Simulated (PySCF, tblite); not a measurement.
# C4H10GeSi: geometry, infrared bands and NMR shifts

Aim: predict the infrared bands and NMR shifts of C4H10GeSi (`C#[C][GeH2][CH2][SiH2]C`).

The runs use tblite 0.8.0 and PySCF 2.14.0, with density-fitted response routines of our own; the level of theory stands in each step. All values are computed, except where a source is named. Atoms are numbered from 0 throughout.

### Step 1. The molecule as given

16 atoms, charge 0, multiplicity 1; geometry from: force field or distance geometry start.

Bonds of the start (Å): C0–C1 1.21, C1–Ge2 1.88, Ge2–C3 1.95, C3–Si4 1.87, Si4–C5 1.88, C0–H6 1.05, Ge2–H7 1.55, Ge2–H8 1.55, C3–H9 1.12, C3–H10 1.11, Si4–H11 1.47, Si4–H12 1.47, C5–H13 1.12, C5–H14 1.12, C5–H15 1.10.

### Step 2. Optimising the geometry with GFN2-xTB

Job settings and geometry (Å):

```
{"job": {"kind": "relax", "xc": "GFN2-xTB", "basis": "xTB"}, "charge": 0, "multiplicity": 1}
C      3.321500     0.555200     0.487500
C      2.417300    -0.091000    -0.002700
Ge     1.028200    -1.123900    -0.743300
C     -0.448700    -1.262400     0.516100
Si    -1.102700     0.423800     0.972900
C     -1.863600     1.239800    -0.537400
H      4.095400     1.135400     0.907600
H      0.527900    -0.439800    -2.045100
H      1.551200    -2.541700    -1.080500
H     -0.087100    -1.771800     1.449000
H     -1.266600    -1.875800     0.075500
H     -0.012200     1.258400     1.484900
H     -2.138800     0.284600     2.012600
H     -1.070200     1.417100    -1.301200
H     -2.311800     2.218800    -0.236700
H     -2.647400     0.582200    -0.944000
```

Started as:

```console
OMP_NUM_THREADS=1 python probes_run.py task.json out
```

One launch serves the whole session: the jobs run in the order shown.

The program printed:

```text
step      E/eV     max force
  0    -468.26259    1.486
  1    -468.30674    3.545
  2    -468.35891    1.136
  3    -468.38228    0.376
  4    -468.39351    0.211
  5    -468.40467    0.243
  6    -468.40948    0.183
  7    -468.41342    0.130
  8    -468.41563    0.119
  9    -468.41764    0.128
 10    -468.41919    0.124
 11    -468.42029    0.089
 12    -468.42103    0.076
 13    -468.42167    0.081
 14    -468.42226    0.071
 15    -468.42270    0.045
 16    -468.42297    0.045
 17    -468.42319    0.036
 18    -468.42343    0.052
 19    -468.42369    0.050
 20    -468.42393    0.036
 21    -468.42413    0.036
 22    -468.42430    0.043
 23    -468.42446    0.041
 24    -468.42461    0.034
 25    -468.42480    0.041
 26    -468.42507    0.062
 27    -468.42540    0.074
 28    -468.42571    0.056
 29    -468.42589    0.028
 30    -468.42600    0.032
 31    -468.42613    0.042
 32    -468.42627    0.051
 33    -468.42639    0.037
 34    -468.42647    0.022
 35    -468.42652    0.025
 36    -468.42659    0.026
 37    -468.42667    0.033
 38    -468.42674    0.024
 39    -468.42680    0.018
 40    -468.42684    0.016
 41    -468.42691    0.029
 42    -468.42700    0.037
 43    -468.42709    0.031
 44    -468.42716    0.017
 45    -468.42720    0.015
 46    -468.42723    0.019
 47    -468.42728    0.025
 48    -468.42733    0.025
 49    -468.42738    0.019
 50    -468.42741    0.014
 51    -468.42745    0.018
 52    -468.42750    0.024
 53    -468.42756    0.021
 54    -468.42761    0.013
 55    -468.42763    0.011
 56    -468.42765    0.012
 57    -468.42767    0.017
 58    -468.42771    0.020
 59    -468.42774    0.015
 60    -468.42776    0.011
 61    -468.42777    0.009
```

The steps of the relaxation: (not every step is listed)

```tsv
step	energy from step 0 (eV)	largest force (eV/Å)
0	0.0000	1.4859
1	-0.0442	3.5455
2	-0.0963	1.1360
3	-0.1197	0.3756
4	-0.1309	0.2112
5	-0.1421	0.2429
6	-0.1469	0.1826
7	-0.1508	0.1297
8	-0.1530	0.1190
12	-0.1584	0.0757
16	-0.1604	0.0451
20	-0.1613	0.0365
24	-0.1620	0.0338
28	-0.1631	0.0565
32	-0.1637	0.0509
36	-0.1640	0.0262
40	-0.1643	0.0161
44	-0.1646	0.0175
48	-0.1647	0.0245
52	-0.1649	0.0235
56	-0.1651	0.0124
57	-0.1651	0.0170
58	-0.1651	0.0204
59	-0.1651	0.0147
60	-0.1652	0.0109
61	-0.1652	0.0092
```

Close pairs (by a distance rule), those that changed most:

```tsv
bond	before (Å)	after (Å)	change (Å)
Ge2–H7	1.553	1.505	-0.049
Ge2–H8	1.548	1.510	-0.039
C3–Si4	1.865	1.903	+0.038
C3–H9	1.123	1.090	-0.033
C5–H14	1.118	1.086	-0.032
C5–H13	1.115	1.087	-0.028
C3–H10	1.113	1.090	-0.024
Ge2–C3	1.946	1.967	+0.021
```

The end geometry stands in the next job.

### Step 3. Infrared spectrum with GFN2-xTB

Job settings and geometry (Å):

```
{"job": {"kind": "ir", "xc": "GFN2-xTB", "basis": "xTB"}, "charge": 0, "multiplicity": 1}
C      3.346644     0.548593     0.423689
C      2.454337    -0.108483    -0.043806
Ge     1.040877    -1.164607    -0.747067
C     -0.454102    -1.260782     0.527719
Si    -1.160071     0.438049     1.016039
C     -1.885079     1.287096    -0.517815
H      4.130442     1.124072     0.828565
H      0.654092    -0.558065    -2.068659
H      1.626537    -2.525910    -1.035457
H     -0.100584    -1.769134     1.424751
H     -1.237997    -1.884976     0.099390
H     -0.098691     1.268803     1.598581
H     -2.219324     0.216606     2.013806
H     -1.117195     1.471109    -1.265158
H     -2.327117     2.244049    -0.258097
H     -2.660367     0.682525    -0.981220
```

The program printed:

```text
mode    cm-1     km/mol
  1      20.3      0.06
  2      58.8      0.12
  3      87.0      0.06
  4     124.9      0.27
  5     145.1      0.15
  6     199.8      2.74
  7     205.6      1.05
  8     267.3     13.53
  9     416.9     51.15
 10     440.2     37.24
 11     506.7     14.50
 12     537.9     33.94
 13     583.8     20.98
 14     627.1     14.71
 15     635.5     64.29
 16     672.1     36.26
 17     682.8     96.42
 18     701.1     28.14
 19     706.5    320.99
 20     742.3    158.29
 21     771.0    111.17
 22     791.6    179.35
 23     823.3     95.80
 24     837.0    394.85
 25     849.3     98.00
 26    1003.4      3.65
 27    1104.3     65.04
 28    1369.6     12.50
 29    1433.6      0.67
 30    1481.3      0.24
 31    1488.2      0.45
 32    1917.9    358.83
 33    1979.1    488.28
 34    2187.3     13.46
 35    2189.7    426.13
 36    2217.6    253.01
 37    2964.9     45.62
 38    2972.6     20.79
 39    3024.9     32.70
 40    3029.5     23.28
 41    3045.8     26.55
 42    3341.9      0.54
```

The strongest bands and the atoms that carry them (share of the mass-weighted mode):

```tsv
cm⁻¹	km/mol	atoms
706	321.0	H7 24 %, H8 19 %, C3 14 %
742	158.3	C3 30 %, H11 12 %, H10 10 %
792	179.3	Si4 25 %, H12 15 %, C5 14 %, C3 14 %
837	394.9	H7 26 %, H8 25 %, H14 18 %
1918	358.8	H8 78 %, H7 22 %
1979	488.3	H7 77 %, H8 21 %
2190	426.1	H12 95 %
2218	253.0	H11 95 %
```

### Step 4. Nuclear shieldings: PBE0/pcSseg-1

Settings changed since step 3:

```diff
@@ -1,2 +1,2 @@
-{"job": {"kind": "ir", "xc": "GFN2-xTB", "basis": "xTB"}, "charge": 0, "multiplicity": 1}
+{"job": {"kind": "nmr", "xc": "PBE0", "basis": "pcSseg-1"}, "charge": 0, "multiplicity": 1}
 C      3.346644     0.548593     0.423689
```

With the program's defaults for keys left out, this is: GIAO PBE0/pcSseg-1 NMR shielding, non-relativistic, gas phase.

The program printed:

```text
coarse grid: 59272 points
cycle   1  E = -2523.9410667116  dE = -3.572e-01  |g| = 9.906e-01  |ddm| = 3.754e+00
cycle   2  E = -2523.9065389874  dE =  3.453e-02  |g| = 1.030e+00  |ddm| = 1.275e+00
cycle   3  E = -2524.0461058878  dE = -1.396e-01  |g| = 8.683e-02  |ddm| = 7.437e-01
cycle   4  E = -2524.0468683631  dE = -7.625e-04  |g| = 5.192e-02  |ddm| = 9.686e-02
cycle   5  E = -2524.0475179943  dE = -6.496e-04  |g| = 1.390e-02  |ddm| = 4.434e-02
cycle   6  E = -2524.0475642883  dE = -4.629e-05  |g| = 3.919e-03  |ddm| = 1.265e-02
cycle   7  E = -2524.0475682112  dE = -3.923e-06  |g| = 7.552e-04  |ddm| = 3.732e-03
final grid: 123520 points
cycle   8  E = -2524.0475616876  dE = -7.552e-09  |g| = 8.653e-04  |ddm| = 2.180e-03
cycle   9  E = -2524.0475615747  dE =  1.129e-07  |g| = 1.095e-03  |ddm| = 1.662e-03
cycle  10  E = -2524.0475618644  dE = -2.897e-07  |g| = 1.125e-04  |ddm| = 9.387e-04
cycle  11  E = -2524.0475618675  dE = -3.071e-09  |g| = 3.739e-05  |ddm| = 1.155e-04
cycle  12  E = -2524.0475618678  dE = -3.211e-10  |g| = 7.834e-06  |ddm| = 2.884e-05
converged SCF energy = -2524.0475618678

GIAO shielding tensors (ppm)
atom      isotropic    diamagn.    paramagn.     s11        s22        s33       span
  0 C       82.256     260.518    -178.262     -4.360     -2.377    253.504    257.863
  1 C      100.442     268.018    -167.575      1.862      7.173    292.292    290.430
  2 Ge    1523.312    2754.588   -1231.276   1435.942   1511.763   1622.232    186.290
  3 C      193.202     255.757     -62.554    186.575    192.957    200.075     13.499
  4 Si     393.419     880.263    -486.844    359.998    391.663    428.597     68.599
  5 C      193.533     253.832     -60.299    188.503    193.762    198.334      9.831
  6 H       29.896      33.670      -3.774     24.353     24.681     40.656     16.303
  7 H       27.429      29.193      -1.764     21.166     22.740     38.380     17.214
  8 H       27.226      27.307      -0.080     20.054     22.073     39.552     19.498
  9 H       31.511      30.738       0.773     25.700     28.820     40.012     14.312
 10 H       31.842      31.304       0.538     26.538     28.662     40.326     13.787
 11 H       27.194      30.738      -3.543     23.384     26.593     31.606      8.222
 12 H       27.233      29.175      -1.942     23.143     25.282     33.274     10.131
 13 H       31.299      32.739      -1.440     25.732     31.069     37.096     11.364
 14 H       31.568      29.202       2.366     26.833     27.752     40.118     13.285
 15 H       31.690      30.468       1.222     27.139     29.189     38.741     11.601
```

Run time: 36 s. Hardware: 1 thread of Arm Neoverse V1, shared host; peak memory 0.9 GiB.

The references, computed at this level on geometries of the same kind, shield at (ppm): 1H TMS 31.72, 13C TMS 186.9, 29Si TMS 349.2, 73Ge GeMe4 1331. Their shielding less the atom's gives the shift. The references are single molecules in the gas phase. Atoms listed in one row are averaged.

```tsv
atoms	environment	σ (ppm)	δ (ppm)
C0	terminal alkyne carbon	82.3	104.7
C1	alkyne carbon	100.4	86.5
C3	sp3 CH2 bonded to Ge and Si	193.2	-6.3
C5	methyl carbon bonded to Si	193.5	-6.6
H11, H12	hydrogen on a silicon bonded to 2 C	27.21	4.50
H7, H8	hydrogen on a germanium bonded to 2 C	27.33	4.39
H6	hydrogen on a terminal alkyne carbon	29.90	1.82
H13, H14, H15	hydrogen on a methyl carbon bonded to Si	31.52	0.20
H9, H10	hydrogen on an sp3 CH2 bonded to Ge and Si	31.68	0.04
Ge2	germanium bonded to 2 C, 2 H	1523	-192
Si4	silicon bonded to 2 C, 2 H	393.4	-44.3
```

Charges from the same density, by scheme (e):

```tsv
atoms	Mulliken	IAO	Hirshfeld	ESP fit
C0	-0.31	-0.20	-0.10	-0.33
C1	-0.14	-0.30	-0.16	-0.19
Ge2	0.53	0.67	0.36	0.51
C3	-0.79	-0.79	-0.24	-0.55
Si4	0.65	0.77	0.34	0.68
C5	-0.63	-0.72	-0.21	-0.61
```

Mayer bond orders: C0–C1 2.69, C1–Ge2 0.78, Ge2–C3 0.99, C3–Si4 0.88, Si4–C5 0.96.

Orbitals, density, ELF and potential are computed afterwards from the orbital file.

Frontier orbitals at PBE0/pcSseg-1, with the share of their density that lies nearest to each atom:

```tsv
orbital	energy (eV)	lies on
HOMO	-7.99	C0, C1 about 33 % each; C3 10 %; H8 8 %
LUMO	0.24	C0, C1 about 23 % each; Ge2 9 %; H6, H8 about 7 % each
```

ELF in a plane through or near 4 of the atoms.

Values, 10 rows by 14 columns:
```
0.00 0.00 0.00 0.00 0.00 0.00 0.00 0.00 0.00 0.00 0.00 0.00 0.00 0.00
0.00 0.00 0.00 0.00 0.00 0.00 0.00 0.00 0.00 0.00 0.00 0.00 0.00 0.00
0.00 0.00 0.11 0.24 0.16 0.04 0.00 0.00 0.00 0.11 0.48 0.00 0.00 0.00
0.00 0.00 0.22 0.64 0.70 0.39 0.01 0.01 0.10 0.88 1.00 0.41 0.00 0.00
0.00 0.01 0.34 0.80 0.74 0.67 0.05 0.03 0.62 0.44 0.66 0.05 0.00 0.00
0.00 0.00 0.13 0.51 0.80 0.30 0.21 0.07 0.20 0.78 0.97 0.18 0.00 0.00
0.00 0.00 0.00 0.03 0.37 0.65 0.33 0.27 0.04 0.05 0.52 0.01 0.00 0.00
0.00 0.00 0.00 0.74 1.00 0.96 0.25 0.15 0.42 0.00 0.00 0.00 0.00 0.00
0.00 0.00 0.00 0.15 0.98 0.91 0.03 0.01 0.01 0.00 0.00 0.00 0.00 0.00
0.00 0.00 0.00 0.00 0.00 0.00 0.00 0.00 0.00 0.00 0.00 0.00 0.00 0.00
```
The map spans 12.7 Å across and 9.7 Å up, centred on the molecule. Atoms in the plane (x, y in Å): Ge2 (-1.3, -1.0), C5 (2.1, 0.7), H8 (-2.2, -2.3), H14 (2.8, 1.6).

On the surface of density 0.002 e/bohr³ the electrostatic potential runs from -0.85 V near C1 to 1.38 V near H6.

### Step 5. Results

| quantity | value |
| --- | --- |
| strongest single infrared mode (GFN2-xTB) | 1979 cm⁻¹, 488 km/mol |
| zero-point energy (GFN2-xTB) | 70.3 kcal/mol |
| 13C shifts against TMS (PBE0/pcSseg-1) | 104.7, 86.5, -6.3, -6.6 ppm |
| 1H shifts against TMS (PBE0/pcSseg-1, means over atoms taken as alike) | 4.50, 4.39, 1.82, 0.20, 0.04 ppm |
| 73Ge shifts against GeMe4 (PBE0/pcSseg-1) | -192 ppm |
| 29Si shifts against TMS (PBE0/pcSseg-1) | -44.3 ppm |
| surface potential, least and greatest | -0.85 V and 1.38 V |

What this shows: The optimisation took 61 steps and gained 0.165 eV; among the close pairs (by a distance rule), Ge2–H7 changed most, from 1.553 to 1.505 Å. No mode is imaginary among the 42: a minimum at this level. The strongest single mode, at 1979 cm⁻¹, moves mainly H7. GFN2-xTB is a fitted tight-binding method: band positions and strengths are rough. Its intensities can rank the bands wrongly. At PBE0/pcSseg-1: The widest tensor belongs to C1: span 290 ppm, with a paramagnetic part of -168 ppm. Spin-orbit coupling is left out, which matters for shieldings and couplings at and beside the heavy atoms.
